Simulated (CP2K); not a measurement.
# A workflow on CH4ClO2Si (SMILES CO[Si](O)Cl), part 2 of 4

CP2K 2026.2. Earlier steps stand in the parts before.

## (3) A structure relaxation at GFN2-xTB (held atoms (3, 2), held value 1.5002 angstrom, restraint k 0.5 a.u.) (run 2)

Contents of molecule.inp:

```
&GLOBAL
 PROJECT_NAME molecule
 RUN_TYPE GEO_OPT
 PRINT_LEVEL LOW
&END

&FORCE_EVAL
 METHOD QUICKSTEP
 &DFT
  MULTIPLICITY 2
  UNRESTRICTED_KOHN_SHAM T
  &QS
   METHOD XTB
   EPS_DEFAULT 1.0E-10
   &XTB
    GFN_TYPE TBLITE
    &TBLITE
     METHOD GFN2
    &END
    CHECK_ATOMIC_CHARGES F
   &END
  &END
  &POISSON
   PERIODIC NONE
   POISSON_SOLVER ANALYTIC
  &END
  &SCF
   SCF_GUESS ATOMIC
   EPS_SCF 1.0E-07
   MAX_SCF 150
   ADDED_MOS 8
   &DIAGONALIZATION
    ALGORITHM STANDARD
   &END
   &MIXING
    METHOD DIRECT_P_MIXING
    ALPHA 0.4
   &END
   &SMEAR ON
    METHOD FERMI_DIRAC
    ELECTRONIC_TEMPERATURE [K] 300
   &END
  &END
  &PRINT
   &MOMENTS
    PERIODIC F
    REFERENCE COM
    MAX_MOMENT 1
   &END
   &MULLIKEN OFF
   &END
   &HIRSHFELD OFF
   &END
  &END
 &END
 &SUBSYS
  &CELL
   ABC 18.5 20.4 20.2
   PERIODIC NONE
  &END
  &COORD
   C      0.439033     1.002438     0.834479
   O     -0.254147    -0.117022     0.370649
   Si    -0.818280    -0.381760    -0.994000
   O     -1.259320    -1.931770    -0.966440
   Cl     0.634290    -0.014580    -2.387600
   H      1.207023     1.310508     0.121379
   H      0.908373     0.731138     1.780549
   H     -0.247907     1.835518     0.999649
   H     -0.854350    -2.549600    -0.352020
  &END
  &TOPOLOGY
   &CENTER_COORDINATES
   &END
  &END
  &COLVAR
   &DISTANCE
    ATOMS 3 2
   &END
  &END
 &END
&END

&MOTION
 &GEO_OPT
  OPTIMIZER BFGS
  MAX_ITER 100
  MAX_FORCE 0.001
  RMS_FORCE 6.7E-04
 &END
 &CONSTRAINT
  &COLLECTIVE
   COLVAR 1
   INTERMOLECULAR T
   TARGET [angstrom] 1.5002
   &RESTRAINT
    K 0.5
   &END
  &END
 &END
 &PRINT
  &TRAJECTORY
   &EACH
    GEO_OPT 1
   &END
  &END
  &FORCES ON
   &EACH
    GEO_OPT 1
   &END
  &END
  &RESTART OFF
  &END
  &RESTART_HISTORY OFF
  &END
 &END
&END
```

The run is started by

```console
$ OMP_NUM_THREADS=1 cp2k.psmp molecule.inp > molecule.out
```

Output:

```text
CP2K| version string:                                       CP2K version 2026.2
 CP2K| Input file name                                              molecule.inp

 GLOBAL| Basis set file name                                           BASIS_SET
 GLOBAL| Potential file name                                           POTENTIAL
 GLOBAL| Coordinate file name                                      __STD_INPUT__
 GLOBAL| Method name                                                        CP2K
 GLOBAL| Project name                                                   molecule
 GLOBAL| Run type                                                        GEO_OPT
 GLOBAL| FFT library                                                       FFTW3
 GLOBAL| Diagonalization library                                       ScaLAPACK
 GLOBAL| Global print level                                                  LOW
 GLOBAL| Total number of message passing processes                             1
 GLOBAL| Number of threads for this process                                    1
 GLOBAL| CPU model name                                 Intel(R) Xeon(R) 6975P-C

          ----------------------------------------------------------------------
 COLVARS| COLVAR INPUT INDEX:        1
 COLVARS| BOND          >>> ATOMS:                                     3       2
          ----------------------------------------------------------------------
 RESTRAINT| Active restraint on COLLECTIVE section Nr.     1. K [a.u.]= 0.500000

 GENERATE|  Preliminary Number of Bonds generated:                             0
 GENERATE|  Achieved consistency in connectivity generation.

                  #####   #####        #     #   #     #       #
                 #     # #     #      #    ##### #     #   # #####  ####
                 #     # #           #       #   ###   #       #   #    #
                 #     #  #####     #        #   #  #  #   #   #   ######
                 #   # #       #   #         #   #   # #   #   #   #
                 #    #  #     #  #          #   #  #  # # #   #    #   #
                  #### #  #####  #           #   ###   ##  #   #     ###

                                   GFN2-xTB
                                 Version 0.0

 TOTAL NUMBERS AND MAXIMUM NUMBERS

  Total number of            - Atomic kinds:                                   5
                             - Atoms:                                          9
                             - Shell sets:                                    16
                             - Shells:                                        16
                             - Primitive Cartesian functions:                 58
                             - Cartesian basis functions:                     36
                             - Spherical basis functions:                     34

  Maximum angular momentum of the orbital basis functions:                     2

 SCF PARAMETERS         Density guess:                                    ATOMIC
                        --------------------------------------------------------
                        max_scf:                                             150
                        max_scf_history:                                       0
                        max_diis:                                              4
                        --------------------------------------------------------
                        eps_scf:                                        1.00E-07
                        eps_scf_history:                                0.00E+00
                        eps_diis:                                       1.00E-01
                        eps_eigval:                                     1.00E-05
                        --------------------------------------------------------
                        level_shift [a.u.]:                             0.000000
                        added MOs                                        18    8
                        --------------------------------------------------------
                        Mixing method:                           DIRECT_P_MIXING
                        --------------------------------------------------------
                        Smear method:                                FERMI_DIRAC
                        Electronic temperature [K]:                        300.0
                        Electronic temperature [a.u.]:                  9.50E-04
                        Accuracy threshold:                             1.00E-10
                        --------------------------------------------------------
                        No outer SCF

 BFGS| Use rational function optimization for step estimation:                NO
 BFGS| Use model Hessian for initial guess:                                  YES
 BFGS| Restart Hessian:                                                       NO
 BFGS| Trust radius:                                                       0.472

 *******************************************************************************
 ***                     STARTING GEOMETRY OPTIMIZATION                      ***
 ***                                   BFGS                                  ***
 *******************************************************************************

 Extrapolation method: initial_guess

 Spin 1

 Number of electrons:                                                         16
 Number of occupied orbitals:                                                 16
 Number of molecular orbitals:                                                34

 Spin 2

[... 39 lines left out ...]
  Non-self consistent dispersion energy:                        0.00000533163092
[... 9 lines left out ...]
 TB_DIPOLE| Moment [a.u.]          -0.18548632       0.26823610       0.95739321
[... 58 lines left out ...]
  Repulsive potential energy:                                   0.11941050256205
[... 8 lines left out ...]
  Total energy (extrapolated to T->0):                        -18.65802799583919
[... 22 lines left out ...]
 OPT| Convergence limit for maximum step size                       0.0030000000
[... 12 lines left out ...]
 OPT| RMS gradient is converged                                               NO
[... 50 lines left out ...]
  Non-self consistent dispersion energy:                        0.00000553878621
[... 9 lines left out ...]
 TB_DIPOLE| Moment [a.u.]          -0.19568019       0.23576379       0.91899988
[... 23 lines left out ...]
 OPT| RMS step size is converged                                              NO
[... 54 lines left out ...]
  Core Hamiltonian energy:                                    -18.81951424864091
[... 8 lines left out ...]
  Total energy:                                               -18.65633108736068
[... 13 lines left out ...]
 OPT| Total energy [hartree]                                      -18.6538268915
[... 21 lines left out ...]
 OPT| Convergence limit for RMS gradient                            0.0006700000
[... 50 lines left out ...]
  Self-consistent dispersion energy:                           -0.00574851646222
[... 9 lines left out ...]
 TB_DIPOLE| Ref. Point [Bohr]      17.20745470      19.41649651      17.77989332
[... 23 lines left out ...]
 OPT| Convergence limit for RMS step size                           0.0015000000
[... 51 lines left out ...]
  *** SCF run converged in    13 steps ***
[... 8 lines left out ...]
  Fermi energy:                                                -0.30841221517541
[... 8 lines left out ...]
 TB_DIPOLE| Derivative [a.u.]       0.00000000       0.00000000       0.00000000
[... 25 lines left out ...]
 OPT| Maximum gradient is converged                                           NO
[... 49 lines left out ...]
  Electrostatic energy:                                         0.05100569890044
[... 9 lines left out ...]
 TB_DIPOLE| Dipole type                                             non-periodic
[... 21 lines left out ...]
 OPT| Maximum step size is converged                                          NO
[... 38 lines left out ...]
  Step     Update method      Time    Convergence         Total energy    Change
[... 24 lines left out ...]
  Electronic entropic energy:                                  -0.00000254426073
[... 8 lines left out ...]
 TB_DIPOLE| Moment [Debye]         -0.44254791       0.60727917       2.44574152
[... 25 lines left out ...]
 OPT| Convergence limit for maximum gradient                        0.0010000000
[... 51 lines left out ...]
  Repulsive potential energy:                                   0.12286664330859
[... 8 lines left out ...]
  Total energy (extrapolated to T->0):                        -18.65660272883141
[... 22 lines left out ...]
 OPT| Convergence limit for maximum step size                       0.0030000000
[... 12 lines left out ...]
 OPT| RMS gradient is converged                                              YES
[... 49 lines left out ...]
  Non-self consistent dispersion energy:                        0.00000570783633
[... 9 lines left out ...]
 TB_DIPOLE| Moment [a.u.]          -0.15294383       0.24400064       0.94545581
[... 23 lines left out ...]
 OPT| RMS step size is converged                                              NO
[... 53 lines left out ...]
  Core Hamiltonian energy:                                    -18.82010911219683
[... 8 lines left out ...]
  Total energy:                                               -18.65656870710189
[... 13 lines left out ...]
 OPT| Total energy [hartree]                                      -18.6540407277
[... 21 lines left out ...]
 OPT| Convergence limit for RMS gradient                            0.0006700000
[... 49 lines left out ...]
  Self-consistent dispersion energy:                           -0.00572229973156
[... 9 lines left out ...]
 TB_DIPOLE| Ref. Point [Bohr]      17.18912950      19.38903924      17.76605264
[... 23 lines left out ...]
 OPT| Convergence limit for RMS step size                           0.0015000000
[... 51 lines left out ...]
  *** SCF run converged in    13 steps ***
[... 8 lines left out ...]
  Fermi energy:                                                -0.30884997533784
[... 1 line left out ...]
  Total energy:                                               -18.65655112507608
  Total energy (extrapolated to T->0):                        -18.65654990737808

 TB_DIPOLE| Dipole type                                             non-periodic
 TB_DIPOLE| Ref. Point [Bohr]      17.18929388      19.38857767      17.76624209
 TB_DIPOLE| Moment [a.u.]          -0.14253813       0.25380086       0.94750047
 TB_DIPOLE| Moment [Debye]         -0.36229574       0.64509737       2.40830574
 TB_DIPOLE| Derivative [a.u.]       0.00000000       0.00000000       0.00000000

 ENERGY| Total FORCE_EVAL ( QS ) energy [hartree]            -18.654046421975270

 OPT| **************************************************************************
 OPT| Step number                                                             12
 OPT| Optimization method                                                   BFGS
 OPT| Total energy [hartree]                                      -18.6540464220
 OPT| Effective energy change [hartree]                            -0.0000012389
 OPT| Predicted energy change [hartree]                            -0.0000009156
 OPT| Scaling factor                                                0.0000000000
 OPT| Step size                                                     0.0028555136
 OPT| Trust radius                                                  0.4724315332
 OPT| Decrease in energy                                                     YES
 OPT| Used time [s]                                                        0.071
 OPT|
 OPT| Maximum step size                                             0.0028555136
 OPT| Convergence limit for maximum step size                       0.0030000000
 OPT| Maximum step size is converged                                         YES
 OPT|
 OPT| RMS step size                                                 0.0009489296
 OPT| Convergence limit for RMS step size                           0.0015000000
 OPT| RMS step size is converged                                             YES
 OPT|
 OPT| Maximum gradient                                              0.0002666336
 OPT| Convergence limit for maximum gradient                        0.0010000000
 OPT| Maximum gradient is converged                                          YES
 OPT|
 OPT| RMS gradient                                                  0.0000842271
 OPT| Convergence limit for RMS gradient                            0.0006700000
 OPT| RMS gradient is converged                                              YES
 OPT| **************************************************************************
 OPT| Estimated peak process memory after this step [MiB]                    191

 *******************************************************************************
 ***                    GEOMETRY OPTIMIZATION COMPLETED                      ***
 *******************************************************************************

 write_final_structure: Optimization converged, writing XYZ file gladly:
  molecule-FINAL-1_12.xyz

 write_final_structure: Optimization converged, writing CIF file gladly:
  molecule-FINAL-1_12.cif

 write_final_structure: Done!

                    Reevaluating energy at the minimum

 Extrapolation method: ASPC

 Spin 1

 Number of electrons:                                                         16
 Number of occupied orbitals:                                                 16
 Number of molecular orbitals:                                                34

 Spin 2

 Number of electrons:                                                         15
 Number of occupied orbitals:                                                 16
 Number of molecular orbitals:                                                23

 Number of orbital functions:                                                 34
 Number of independent orbital functions:                                     34

 SCF WAVEFUNCTION OPTIMIZATION

  Step     Update method      Time    Convergence         Total energy    Change
  ------------------------------------------------------------------------------
     1 TBLite/Diag 0.40E+00    0.0     0.00053333       -18.6565511251 -1.87E+01
     2 TBLite/Diag 0.40E+00    0.0     8.8805E-09       -18.6565511251 -1.07E-14

  *** SCF run converged in     2 steps ***

  Core Hamiltonian energy:                                    -18.82008175590034
  Repulsive potential energy:                                   0.12288768681678
  Electrostatic energy:                                         0.05112988126683
  Self-consistent dispersion energy:                           -0.00572116783298
  Non-self consistent dispersion energy:                        0.00000572301389
  Correction for halogen bonding:                               0.00000000000000
  Electronic entropic energy:                                  -0.00000243539574
  Fermi energy:                                                -0.30884997781332

  Total energy:                                               -18.65655112507609
  Total energy (extrapolated to T->0):                        -18.65654990737822

 TB_DIPOLE| Dipole type                                             non-periodic
 TB_DIPOLE| Ref. Point [Bohr]      17.18929388      19.38857767      17.76624209
 TB_DIPOLE| Moment [a.u.]          -0.14253809       0.25380092       0.94750051
 TB_DIPOLE| Moment [Debye]         -0.36229565       0.64509754       2.40830585
 TB_DIPOLE| Derivative [a.u.]       0.00000000       0.00000000       0.00000000

 ENERGY| Total FORCE_EVAL ( QS ) energy [hartree]            -18.654046421975277

 MEMORY| Estimated peak process memory [MiB]                                 191

 -------------------------------------------------------------------------------
 -                                                                             -
 -                                T I M I N G                                  -
 -                                                                             -
 -------------------------------------------------------------------------------
 SUBROUTINE                       CALLS  ASD         SELF TIME        TOTAL TIME
                                MAXIMUM       AVERAGE  MAXIMUM  AVERAGE  MAXIMUM
 CP2K                                 1  1.0    0.004    0.004    0.917    0.917
 cp_geo_opt                           1  2.0    0.000    0.000    0.907    0.907
 geoopt_bfgs                          1  3.0    0.003    0.003    0.907    0.907
 cp_eval_at                          14  4.0    0.002    0.002    0.893    0.893
 qs_forces                           13  5.0    0.001    0.001    0.873    0.873
 qs_energies                         14  5.9    0.001    0.001    0.843    0.843
 scf_env_do_scf                      14  6.9    0.000    0.000    0.703    0.703
 scf_env_do_scf_inner_loop          192  8.0    0.062    0.062    0.702    0.702
 qs_scf_new_mos                     192  9.0    0.003    0.003    0.513    0.513
 cp_dbcsr_plus_fm_fm_t              438 10.9    0.004    0.004    0.277    0.277
 calculate_dm_sparse                412 10.0    0.002    0.002    0.263    0.263
 dbcsr_multiply_generic             548 12.0    0.012    0.012    0.231    0.231
 copy_dbcsr_to_fm                   865 10.5    0.006    0.006    0.126    0.126
 make_m2s                          1096 13.0    0.007    0.007    0.125    0.125
 dbcsr_complete_redistribute       1850 12.2    0.056    0.056    0.125    0.125
 -------------------------------------------------------------------------------

 -------------------------------------------------------------------------------
```

It took 1.9 s on 1 thread of Intel Xeon 6975P-C (Granite Rapids), shared host; peak memory 0.19 GiB.

Step by step:

```csv
step,energy from the first frame kept (eV)
1,0.0000
2,-0.0223
3,-0.0242
4,-0.0262
5,-0.0279
6,-0.0284
7,-0.0289
8,-0.0293
9,-0.0297
10,-0.0300
11,-0.0301
12,-0.0302
13,-0.0302
```

After the run. Bond lengths: C1–O2 1.397 Å, O2–Si3 1.538 Å, Si3–O4 1.614 Å, Si3–Cl5 2.057 Å, C1–H6 1.092 Å, C1–H7 1.090 Å, C1–H8 1.091 Å, O4–H9 0.962 Å. Some angles: C1–O2–Si3 133.7°, O2–Si3–O4 106.8°, O2–Si3–Cl5 109.3°, O4–Si3–Cl5 111.5°, O2–C1–H6 110.6°, O2–C1–H7 108.0°, O2–C1–H8 110.1°, Si3–O4–H9 121.3°, H6–C1–H7 109.7°, H6–C1–H8 109.2°.

Runs 3 to 4 aren't shown in full; the table further down has their settings and results.

(Part 2 of 4 ends here.)
